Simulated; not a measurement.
**CaSi3Se4: one candidate of a structure search**

Aim: relax a trial structure of CaSi3Se4 and see where it ends.

Computed with an electronic-structure code (DFT PBE, scalar-relativistic, plane waves, PAW, unless a step's input says otherwise).

## 1. Starting point

Symmetry: Pm-3m, No. 221, cubic system. Conventional cell: a = 5.309 Å, b = 5.309 Å, c = 5.309 Å, α = 90.00°, β = 90.00°, γ = 90.00°. Around Ca (site symmetry m-3m) lie 6 Se at 2.65 Å. Around Si (site symmetry 4/mmm) lie 6 Se at 2.65 Å. Se (site symmetry 4/mmm) has 2 Ca at 2.65 Å and 4 Si at 2.65 Å as nearest neighbours. Se (site symmetry m-3m) is surrounded by 6 Si at 2.65 Å.

As a file:

```xyz
8
Lattice="5.3090 0.0000 0.0000 0.0000 5.3090 0.0000 0.0000 0.0000 5.3090" Properties=species:S:1:pos:R:3 pbc="T T T"
Ca    2.6545    2.6545    2.6545
Si    2.6545    0.0000    0.0000
Si    0.0000    2.6545    0.0000
Si    0.0000    0.0000    2.6545
Se    0.0000    2.6545    2.6545
Se    2.6545    0.0000    2.6545
Se    2.6545    2.6545    0.0000
Se    0.0000    0.0000    0.0000
```

The cell is invented: ordered mixture on the cation sites of rock salt (Pm-3m, No. 221). Lengths come from tabulated atomic sizes and are only a guess.

## 2. A first look at the guess

Input file input.yaml:

```yaml
crystal:
  lattice:
    - [5.30901397, 0.0, 0.0]
    - [0.0, 5.30901397, 0.0]
    - [0.0, 0.0, 5.30901397]
  atoms:
    - { symbol: Ca, position: [0.5, 0.5, 0.5] }
    - { symbol: Si, position: [0.5, 0.0, 0.0] }
    - { symbol: Si, position: [0.0, 0.5, 0.0] }
    - { symbol: Si, position: [0.0, 0.0, 0.5] }
    - { symbol: Se, position: [0.0, 0.5, 0.5] }
    - { symbol: Se, position: [0.5, 0.0, 0.5] }
    - { symbol: Se, position: [0.5, 0.5, 0.0] }
    - { symbol: Se, position: [0.0, 0.0, 0.0] }
basis:
  ecutwfc: 420
kpoints:
  mp_grid: { grid: [4, 4, 4] }
hamiltonian:
  xc: pbe
scf:
  occupations: { method: gaussian, width: 0.1 }
  lower_state_search: "off"
output:
  forces: true
  stress: true
  eigenvalues: true
```

Started as:

```bash
dft run input.yaml --threads 1 --pin off --max-ram 2048MiB --backend cpu --events-out ev --progress --plain --runs-dir out
```

The program printed, cut to the lines that bear on the results:

```text
Warning: RAYON_NUM_THREADS=1 ignored (pool sized by the plan → 1); use --threads N
[...]
Pseudopotentials: kind: paw
Pseudopotential: Ca, paw, valence charge 10, recommended cutoff 420 eV (normal), Ca.paw
Pseudopotential: Si, paw, valence charge 4, recommended cutoff 420 eV (normal), Si.paw
Pseudopotential: Se, paw, valence charge 16, recommended cutoff 420 eV (normal), Se.paw
Functional definition: PBE
[...]
Crystal: 8 atoms, lattice volume = 149.638 Å³
Basis set: ecut = 420 eV, 2945 PW (Γ), exchange–correlation on 72×72×72 points (8 copies of the dense FFT grid, shifted against one another)
Bands: 52, of which v1, the nominal top of the filled ones, is band 43 counted from 1 (42 counted from 0)
[...]
Entropy (-TS):   -0.002985 eV (-0.373 meV/atom)
Fermi energy:    11.228902 eV
[...]
--- Forces (eV/Å), atoms counted from 1 ---
  atom   1  Ca     0.00000000    -0.00000000     0.00000000
  atom   2  Si    -0.00000000     0.00000000     0.00000000
  atom   3  Si    -0.00000000     0.00000000     0.00000000
  atom   4  Si    -0.00000000     0.00000000    -0.00000000
  atom   5  Se     0.00000000     0.00000000     0.00000000
  atom   6  Se     0.00000000    -0.00000000    -0.00000000
  atom   7  Se     0.00000000    -0.00000000    -0.00000000
  atom   8  Se     0.00000000     0.00000000     0.00000000
[...]
--- Stress (GPa, compression-positive) ---
       13.589613       0.000000       0.000000
       -0.000000      13.589613      -0.000000
        0.000000       0.000000      13.589613
  P = ⅓ Tr σ = 13.5896 GPa (135.896 kbar)
--- Band table (eV; the first three rows and the last of 10) ---
[...]
```

It took 4.1 s on 1 thread of Arm Neoverse V2, shared host; peak memory 0.4 GiB.

From the probe: pressure 13.6 GPa, largest force 0.00 eV/Å, gap on this mesh none (metal). A cheap, loose relaxation comes first.

## 3. Coarse relaxation

input.yaml: that of step 2 with these lines changed.

```diff
@@ -27 +27,6 @@
   eigenvalues: true
+relax:
+  adjacent_minimum: "off"
+  f_tol: 0.04
+  max_steps: 70
+  cell: { stress_tol: 0.4 }
```

Started as:

```bash
dft run input.yaml --threads 1 --pin off --max-ram 2048MiB --backend cpu --events-out ev --progress --plain --runs-dir out
```

The program printed:

```text
Warning: RAYON_NUM_THREADS=1 ignored (pool sized by the plan → 1); use --threads N
Engine: dft, aarch64-unknown-linux-gnu
[... 5 set-up lines as earlier in the session ...]
  parameter kappa = 0.804
  parameter beta = 0.06672455060314922
  exchange = pbe_x(kappa = kappa, mu = beta*pi^2/3)
  correlation = pbe_c(beta = beta)
Crystal: 8 atoms, lattice volume = 149.638 Å³
Basis set: ecut = 420 eV, 2945 PW (Γ), exchange–correlation on 72×72×72 points (8 copies of the dense FFT grid, shifted against one another)
Bands: 52, of which v1, the nominal top of the filled ones, is band 43 counted from 1 (42 counted from 0)
Symmetry: 48 space group operations
Space group: Pm-3m (ITA 221), of the structure as read, at distance tolerance 5.3e-5 Å
k-points: 10 of 64
Non-local potential: Ca, projectors of the file, l = 0: 3, l = 1: 2, l = 2: 2
Non-local potential: Si, projectors of the file, l = 0: 2, l = 1: 2, l = 2: 2
Non-local potential: Se, projectors of the file, l = 0: 2, l = 1: 2, l = 2: 3, l = 3: 1
PAW form: soft (Blöchl's): semilocal exchange-correlation on the pseudo side does not see the compensation charge
PAW one-centre angular grid: Ca, 110 points (default); XC on 64 Gauss nodes
PAW one-centre angular grid: Si, 110 points (default); XC on 64 Gauss nodes
PAW one-centre angular grid: Se, 590 points (default); XC on 64 Gauss nodes
Initial density: superposition of atomic densities (neutral atoms: chi_scale 0, normalization atom), corrected by the library's trained network
Initial wavefunctions: pseudopotential atomic-orbital guess
Functional: x = pbe(κ = 0.804, μ = 0.2195149727645171), c = pbe(β = 0.06672455060314922)
SCF iter   1: F=—  HF=-25602.677049 eV  |F-HF|=—  |Δ(HF+E_count)|=         —  Δρ=2.56e-3  dr2=1.52e-2  ethr=1.77e-3  ⟨swp⟩=8.1  Hψ=2174  notcnv=0
preconditioner: auto → Resta (q_TF=auto, 2.488 Å⁻¹)  ε∞=5.1  [insulator: Δε(μ)=0.190 eV  Ē_g=9.203 eV  σ=0.100 eV  W_gap=0.66  n_scr=32 (ndim 8)  ℏωp=18.7 eV  f_vac=0.000  D(μ)=0.59/eV (n_scr^D=0)  ε∞_Penn≈5.1]
SCF iter   2: F=—  HF=-25602.674155 eV  |F-HF|=—  |Δ(HF+E_count)|=   2.89e-3  Δρ=1.32e-3  dr2=3.44e-3  ethr=1.77e-5  ⟨swp⟩=2.0  Hψ=678  notcnv=0  defer=1
SCF iter   3: F=—  HF=-25602.673761 eV  |F-HF|=—  |Δ(HF+E_count)|=   3.93e-4  Δρ=3.70e-4  dr2=2.59e-4  ethr=3.99e-6  ⟨swp⟩=2.7  Hψ=870  notcnv=0  defer=1
SCF iter   4: F=—  HF=-25602.673709 eV  |F-HF|=—  |Δ(HF+E_count)|=   5.24e-5  Δρ=1.39e-4  dr2=2.38e-5  ethr=3.01e-7  ⟨swp⟩=2.0  Hψ=873  notcnv=0  defer=1
SCF iter   5: F=—  HF=-25602.673398 eV  |F-HF|=—  |Δ(HF+E_count)|=   3.11e-4  Δρ=2.71e-5  dr2=1.43e-6  ethr=2.77e-8  ⟨swp⟩=2.0  Hψ=721  notcnv=0  defer=1
SCF iter   6: F=—  HF=-25602.673398 eV  |F-HF|=—  |Δ(HF+E_count)|=   2.44e-7  Δρ=9.77e-6  dr2=1.64e-7  ethr=1.66e-9  ⟨swp⟩=2.0  Hψ=922  notcnv=0  defer=1
SCF iter   7: F=-25602.673399 eV  HF=-25602.673399 eV  |F-HF|=2.24e-8  |Δ(HF+E_count)|=   5.57e-8  Δρ=3.64e-6  dr2=2.13e-8  ethr=1.16e-10  ⟨swp⟩=8.7  Hψ=2181  notcnv=0
SCF 1 converged in 7 iterations: F = -25602.673399 eV  dr2 = 2.13e-8
relax step   1: F+E_penalty+E_count = -25602.67339852 eV  Δ(F+E_penalty+E_count) = +0.000e0 eV  max|allowed force component| = 1.652e-29 eV/Å  Δτ_max = 0.0000 Å  P = +13.590 GPa  Ω = 149.638 Å³  (7 SCF iters, dr2 threshold 1.00e-7 eV, accepted)
Crystal: 8 atoms, lattice volume = 172.607 Å³
Basis set: ecut = 420 eV, 3407 PW (Γ), exchange–correlation on 72×72×72 points (8 copies of the dense FFT grid, shifted against one another)
Initial density: handed on by an earlier stage of this run
Initial wavefunctions: those handed on with the density
iter 1 solved again at ethr=3.50e-4 eV; its pass at ethr=3.10e-3 eV (dr2=3.01e-1 eV) is discarded
SCF iter   1: F=—  HF=-25603.743913 eV  |F-HF|=—  |Δ(HF+E_count)|=         —  Δρ=8.16e-3  dr2=3.00e-1  ethr=3.50e-4  ⟨swp⟩=1.4  Hψ=2858  notcnv=0
preconditioner: auto → Resta (q_TF=auto, 2.429 Å⁻¹)  ε∞=5.0  [insulator: Δε(μ)=0.295 eV  Ē_g=8.661 eV  σ=0.100 eV  W_gap=0.67  n_scr=32 (ndim 8)  ℏωp=17.4 eV  f_vac=0.000  D(μ)=0.48/eV (n_scr^D=0)  ε∞_Penn≈5.0]
SCF iter   2: F=—  HF=-25603.667630 eV  |F-HF|=—  |Δ(HF+E_count)|=   7.63e-2  Δρ=4.05e-3  dr2=8.15e-2  ethr=3.48e-4  ⟨swp⟩=2.9  Hψ=726  notcnv=0
SCF iter   3: F=—  HF=-25603.644558 eV  |F-HF|=—  |Δ(HF+E_count)|=   2.31e-2  Δρ=1.34e-3  dr2=5.89e-3  ethr=9.47e-5  ⟨swp⟩=3.1  Hψ=1068  notcnv=0  defer=4
SCF iter   4: F=—  HF=-25603.643142 eV  |F-HF|=—  |Δ(HF+E_count)|=   1.42e-3  Δρ=5.71e-4  dr2=8.73e-4  ethr=6.85e-6  ⟨swp⟩=2.0  Hψ=977  notcnv=0  defer=7
SCF iter   5: F=—  HF=-25603.643158 eV  |F-HF|=—  |Δ(HF+E_count)|=   1.56e-5  Δρ=1.81e-4  dr2=6.10e-5  ethr=1.02e-6  ⟨swp⟩=2.0  Hψ=934  notcnv=0  defer=7
SCF iter   6: F=—  HF=-25603.643482 eV  |F-HF|=—  |Δ(HF+E_count)|=   3.24e-4  Δρ=4.97e-5  dr2=5.80e-6  ethr=7.09e-8  ⟨swp⟩=2.0  Hψ=940  notcnv=0  defer=7
SCF iter   7: F=-25603.643484 eV  HF=-25603.643485 eV  |F-HF|=3.10e-7  |Δ(HF+E_count)|=   2.34e-6  Δρ=1.46e-5  dr2=4.74e-7  ethr=9.30e-10  ⟨swp⟩=10.7  Hψ=2813  notcnv=0
SCF 2 converged in 7 iterations: F = -25603.643484 eV  dr2 = 4.74e-7
relax step   2: F+E_penalty+E_count = -25603.64348443 eV  Δ(F+E_penalty+E_count) = -9.701e-1 eV  max|allowed force component| = 5.391e-30 eV/Å  Δτ_max = 0.0000 Å  P = +1.385 GPa  Ω = 172.607 Å³  energy of the carried Pulay correction = -2.002e-3 eV  (7 SCF iters, dr2 threshold 8.00e-7 eV, accepted)
Crystal: 8 atoms, lattice volume = 175.663 Å³
iter 1 solved again at ethr=4.99e-6 eV; its pass at ethr=3.10e-3 eV (dr2=4.29e-3 eV) is discarded
SCF iter   1: F=—  HF=-25603.660317 eV  |F-HF|=—  |Δ(HF+E_count)|=         —  Δρ=9.55e-4  dr2=4.27e-3  ethr=4.99e-6  ⟨swp⟩=2.2  Hψ=2573  notcnv=0
preconditioner: auto → Resta (q_TF=auto, 2.422 Å⁻¹)  ε∞=5.1  [insulator: Δε(μ)=0.318 eV  Ē_g=8.507 eV  σ=0.100 eV  W_gap=0.67  n_scr=32 (ndim 8)  ℏωp=17.3 eV  f_vac=0.000  D(μ)=0.49/eV (n_scr^D=0)  ε∞_Penn≈5.1]
SCF iter   2: F=—  HF=-25603.659216 eV  |F-HF|=—  |Δ(HF+E_count)|=   1.10e-3  Δρ=4.60e-4  dr2=1.11e-3  ethr=4.97e-6  ⟨swp⟩=2.0  Hψ=608  notcnv=0
SCF iter   3: F=—  HF=-25603.658895 eV  |F-HF|=—  |Δ(HF+E_count)|=   3.21e-4  Δρ=1.61e-4  dr2=8.42e-5  ethr=1.29e-6  ⟨swp⟩=2.0  Hψ=950  notcnv=0
SCF iter   4: F=—  HF=-25603.659231 eV  |F-HF|=—  |Δ(HF+E_count)|=   3.36e-4  Δρ=7.15e-5  dr2=1.39e-5  ethr=9.79e-8  ⟨swp⟩=2.0  Hψ=951  notcnv=0
SCF iter   5: F=-25603.659232 eV  HF=-25603.659232 eV  |F-HF|=4.40e-7  |Δ(HF+E_count)|=   9.12e-7  Δρ=2.06e-5  dr2=7.53e-7  ethr=9.30e-10  ⟨swp⟩=6.3  Hψ=2695  notcnv=0
SCF 3 converged in 5 iterations: F = -25603.659232 eV  dr2 = 7.53e-7
relax step   3: F+E_penalty+E_count = -25603.65923203 eV  Δ(F+E_penalty+E_count) = -1.575e-2 eV  max|allowed force component| = 1.277e-29 eV/Å  Δτ_max = 0.0000 Å  P = +0.308 GPa  Ω = 175.663 Å³  energy of the carried Pulay correction = -2.247e-3 eV  (5 SCF iters, dr2 threshold 8.00e-7 eV, accepted)
Basis set: ecut = 420 eV, 3407 PW (Γ), exchange–correlation on 80×80×80 points (8 copies of the dense FFT grid, shifted against one another)
Initial wavefunctions: pseudopotential atomic-orbital guess (no wavefunctions were taken with the density)
iter 1 solved again at ethr=1.05e-7 eV; its pass at ethr=3.10e-3 eV (dr2=9.02e-5 eV) is discarded
SCF iter   1: F=—  HF=-25603.640712 eV  |F-HF|=—  |Δ(HF+E_count)|=         —  Δρ=1.19e-3  dr2=5.81e-5  ethr=1.05e-7  ⟨swp⟩=2.9  Hψ=3498  notcnv=0
preconditioner: auto → Resta (q_TF=auto, 2.422 Å⁻¹)  ε∞=5.1  [insulator: Δε(μ)=0.317 eV  Ē_g=8.495 eV  σ=0.100 eV  W_gap=0.67  n_scr=32 (ndim 8)  ℏωp=17.3 eV  f_vac=0.000  D(μ)=0.49/eV (n_scr^D=0)  ε∞_Penn≈5.1]
SCF iter   2: F=—  HF=-25603.656859 eV  |F-HF|=—  |Δ(HF+E_count)|=   1.61e-2  Δρ=6.02e-4  dr2=1.46e-5  ethr=6.75e-8  ⟨swp⟩=2.0  Hψ=740  notcnv=0
SCF iter   3: F=—  HF=-25603.662344 eV  |F-HF|=—  |Δ(HF+E_count)|=   5.49e-3  Δρ=3.83e-5  dr2=3.40e-7  ethr=1.69e-8  ⟨swp⟩=2.0  Hψ=704  notcnv=0
SCF iter   4: F=—  HF=-25603.662361 eV  |F-HF|=—  |Δ(HF+E_count)|=   1.63e-5  Δρ=5.66e-6  dr2=5.88e-8  ethr=3.96e-10  ⟨swp⟩=2.0  Hψ=950  notcnv=0
SCF iter   5: F=—  HF=-25603.662361 eV  |F-HF|=—  |Δ(HF+E_count)|=   1.77e-7  Δρ=2.53e-6  dr2=1.48e-8  ethr=6.83e-11  ⟨swp⟩=2.0  Hψ=951  notcnv=0
SCF iter   6: F=-25603.662361 eV  HF=-25603.662361 eV  |F-HF|=5.97e-10  |Δ(HF+E_count)|=   2.23e-8  Δρ=7.76e-7  dr2=1.64e-9  ethr=5.95e-12  ⟨swp⟩=5.7  Hψ=1889  notcnv=0
SCF 4 converged in 6 iterations: F = -25603.662361 eV  dr2 = 1.64e-9
relax step   4: F+E_penalty+E_count = -25603.66236099 eV  Δ(F+E_penalty+E_count) = -3.129e-3 eV  max|allowed force component| = 9.598e-30 eV/Å  Δτ_max = 0.0000 Å  P = +0.323 GPa  Ω = 175.663 Å³  stress off target by 3.23e-1 GPa  SCF on the basis re-selected at this cell (its energy is not comparable with the rows above)  (6 SCF iters)
basis re-selected at this cell: Δ(F+E_penalty+E_count) = -3.129e-3 eV, ΔP = +0.015 GPa vs the last step (what re-selecting the basis moved, of the pressure what is left beyond the Pulay correction that the steps carried, after the strain that the cell walked since its last selection, with what the two solves' SCF thresholds leave and, on support functions, any second-order correction that the steps lacked; it is no measure of the basis error at this ecutwfc). The dense FFT grid was sized anew with the basis: this SCF ran on 40×40×40 points, the steps before it on 36×36×36, so part of this shift can come from that change (see relax.cell in the input reference). This SCF's stress stands 3.23e-1 GPa from its target on what of the cell is left free (relax.cell.stress_tol is 4.00e-1 GPa) and its largest allowed force component is 9.60e-30 eV/Å (relax.f_tol is 4.00e-2 eV/Å): within both
SCF converged after 6 iterations
Free energy (F): -25603.662361 eV
Harris-Foulkes:  -25603.662361 eV  (|F-HF|=5.97e-10)
Internal energy: -25603.659906 eV  (E = F + TS)
E sigma→0 (E₀):  -25603.661133 eV
Entropy (-TS):   -0.002455 eV (-0.307 meV/atom)
Fermi energy:    8.835447 eV
--- Per-component energies (eV) ---
  E_band       = -1604.160868
  E_kinetic    = 864.303147
  E_local      = -10982.144984  (includes V_loc(G=0)·N_el)
  E_nonlocal   = -2239.720145
  E_hartree    = 5325.282507
  E_xc         = -719.449340
  E_vxc        = -703.506962  (∫ρ·V_xc dr)
  E_paw        = -10038.604755  (= ΣΔE_a)
  E_vpaw       = 806.342538  (= ΣTr[D̂ρ^β])
  E_aug_tail   = -0.002443  (compensation charges beyond the density's cutoff)
  E_ewald      = -7813.323894
  E_smearing   = -0.002455  (= −TS)
  E_closure    = 0.000000  (closes the sum)
  Σ components = -25603.662361   (vs F -25603.662361, Δ=0.00e0)
--- Forces (eV/Å), atoms counted from 1 ---
  atom   1  Ca     0.00000000    -0.00000000     0.00000000
  atom   2  Si    -0.00000000     0.00000000    -0.00000000
  atom   3  Si    -0.00000000     0.00000000    -0.00000000
  atom   4  Si     0.00000000    -0.00000000     0.00000000
  atom   5  Se     0.00000000    -0.00000000     0.00000000
  atom   6  Se    -0.00000000    -0.00000000    -0.00000000
  atom   7  Se     0.00000000     0.00000000     0.00000000
  atom   8  Se     0.00000000    -0.00000000    -0.00000000
  max |Σ_I F_I| component: 8.35e-30 eV/Å
--- Stress (GPa, compression-positive) ---
        0.322528       0.000000       0.000000
        0.000000       0.322528       0.000000
        0.000000       0.000000       0.322528
  P = ⅓ Tr σ = 0.3225 GPa (3.225 kbar)
--- Band table (eV; the first three rows and the last of 10) ---
  k-point 0: bands = ["-39.5831", "-39.5831", "-39.5829", "-39.5829", "-39.5829", "-39.1433", "-39.1433", "-39.1430", "-39.1423", "-39.1423", "-39.1423", "-39.0564", "-39.0564", "-39.0564", "-39.0558", "-39.0558", "-39.0558", "-39.0335", "-39.0329", "-39.0329", "-31.7870", "-12.8959", "-12.8959", "-12.8959", "-5.8152", "-4.3468", "-4.3468", "-4.2933", "2.4026", "2.4026", "2.6681", "2.6681", "2.6681", "3.7132", "4.5784", "4.5784", "4.5784", "5.3541", "5.3541", "5.3541", "7.0563", "7.0563", "7.0563", "10.3041", "10.3041", "10.3041", "12.8713", "12.8713", "12.9553", "13.0206", "13.0206", "13.0206"]
  k-point 1: bands = ["-39.5831", "-39.5831", "-39.5829", "-39.5829", "-39.5829", "-39.1433", "-39.1433", "-39.1430", "-39.1423", "-39.1423", "-39.1423", "-39.0564", "-39.0563", "-39.0563", "-39.0559", "-39.0559", "-39.0558", "-39.0335", "-39.0330", "-39.0329", "-31.7871", "-12.9056", "-12.8956", "-12.8956", "-5.6289", "-4.5613", "-4.3057", "-4.2496", "1.6881", "1.7278", "2.7615", "2.8561", "2.8561", "4.2283", "4.3286", "4.3286", "5.2577", "5.2577", "5.9166", "5.9909", "6.7805", "6.7805", "7.3737", "10.4903", "10.8336", "11.1987", "11.1987", "12.0148", "12.5765", "12.9047", "12.9442", "12.9908"]
  k-point 2: bands = ["-39.5831", "-39.5831", "-39.5829", "-39.5829", "-39.5829", "-39.1433", "-39.1432", "-39.1431", "-39.1423", "-39.1423", "-39.1423", "-39.0564", "-39.0561", "-39.0561", "-39.0561", "-39.0561", "-39.0558", "-39.0333", "-39.0331", "-39.0329", "-31.7872", "-12.9153", "-12.8954", "-12.8954", "-5.2505", "-4.9921", "-4.2629", "-4.1806", "1.2355", "1.6968", "2.1060", "3.1836", "3.1836", "3.8685", "3.8685", "4.9445", "5.2992", "5.2992", "6.5020", "6.5020", "7.0287", "7.2955", "7.9632", "9.6482", "10.3858", "10.5740", "10.7677", "12.0515", "12.5128", "12.5128", "12.9516", "13.0069"]
  k-point 9: bands = ["-39.5831", "-39.5831", "-39.5829", "-39.5829", "-39.5829", "-39.1432", "-39.1432", "-39.1432", "-39.1423", "-39.1422", "-39.1422", "-39.0561", "-39.0561", "-39.0561", "-39.0561", "-39.0561", "-39.0561", "-39.0331", "-39.0331", "-39.0331", "-31.7875", "-12.9139", "-12.9139", "-12.9139", "-4.7859", "-4.3894", "-4.3894", "-4.3894", "-0.1403", "-0.1403", "-0.1403", "3.8010", "5.9741", "5.9741", "6.4079", "6.4079", "6.4079", "6.5416", "6.5416", "6.5416", "8.6669", "8.8044", "8.8044", "8.8044", "9.1725", "9.1725", "9.1725", "9.1927", "9.1927", "9.2254", "9.2254", "9.2254"]
--- Relaxed structure (3 steps of the walk, 3 accepted, 1 SCFs on fresh bases) ---
  F+E_penalty+E_count = -25603.66236099 eV   max|allowed force component| = 9.598e-30 eV/Å   (the final SCF, on the basis selected at the relaxed cell)
  cell:  # Å, volume = 175.6627 Å³
    - [5.600496368132736, 2.0222264416065976e-33, 5.135813185032629e-34]
    - [2.0222264416065976e-33, 5.600496368132736, 5.7777898331617076e-34]
    - [5.135813185032629e-34, 5.7777898331617076e-34, 5.600496368132736]
  atoms:
    - { symbol: Ca, position: [0.5, 0.5, 0.5] }
    - { symbol: Si, position: [0.5, 2.467496380357115e-47, -2.4001427096627917e-48] }
    - { symbol: Si, position: [2.6321386864987943e-47, 0.5, -1.7105694144590052e-48] }
    - { symbol: Si, position: [1.805185285196269e-47, -2.2344312976370756e-48, 0.5] }
    - { symbol: Se, position: [-4.381730465725146e-47, 0.5, 0.5] }
    - { symbol: Se, position: [0.5, -1.6784962379378989e-47, 0.5] }
    - { symbol: Se, position: [0.5, 0.5, -1.3406587785822453e-47] }
    - { symbol: Se, position: [1.342074411800159e-46, 1.8386934963203203e-47, 3.436810273495923e-49] }
```

Wall time 20 s (1 thread of Arm Neoverse V2, shared host); peak memory 0.43 GiB.

Relaxation path:

| step | E - E(step 1) (eV/cell) | largest force component (eV/Å) | pressure (GPa) | volume (Å³) |
| --- | --- | --- | --- | --- |
| 1 | 0.0000 | 0.0000 | 13.59 | 149.64 |
| 2 | -0.9701 | 0.0000 | 1.38 | 172.61 |
| 3 | -0.9858 | 0.0000 | 0.31 | 175.66 |
| 4 | -0.9890 | 0.0000 | 0.32 | 175.66 |

Step 1 is the start. Step 4 repeats the geometry before it on a plane-wave basis chosen anew for that cell, so its energy need not be comparable with the rows above.

|  | before | after | change |
| --- | --- | --- | --- |
| a (Å) | 5.309 | 5.600 | +5.5 % |
| b (Å) | 5.309 | 5.600 | +5.5 % |
| c (Å) | 5.309 | 5.600 | +5.5 % |
| volume (Å³/atom) | 18.70 | 21.96 | +17.4 % |
| shortest distance (Å) | 2.655 | 2.800 | +5.5 % |
| space group (0.01 Å) | Pm-3m | Pm-3m | same |

Forces and stress were held to the start's 48 operations: a distortion of lower symmetry was not tested.

(Continued in part 2 of 3.)
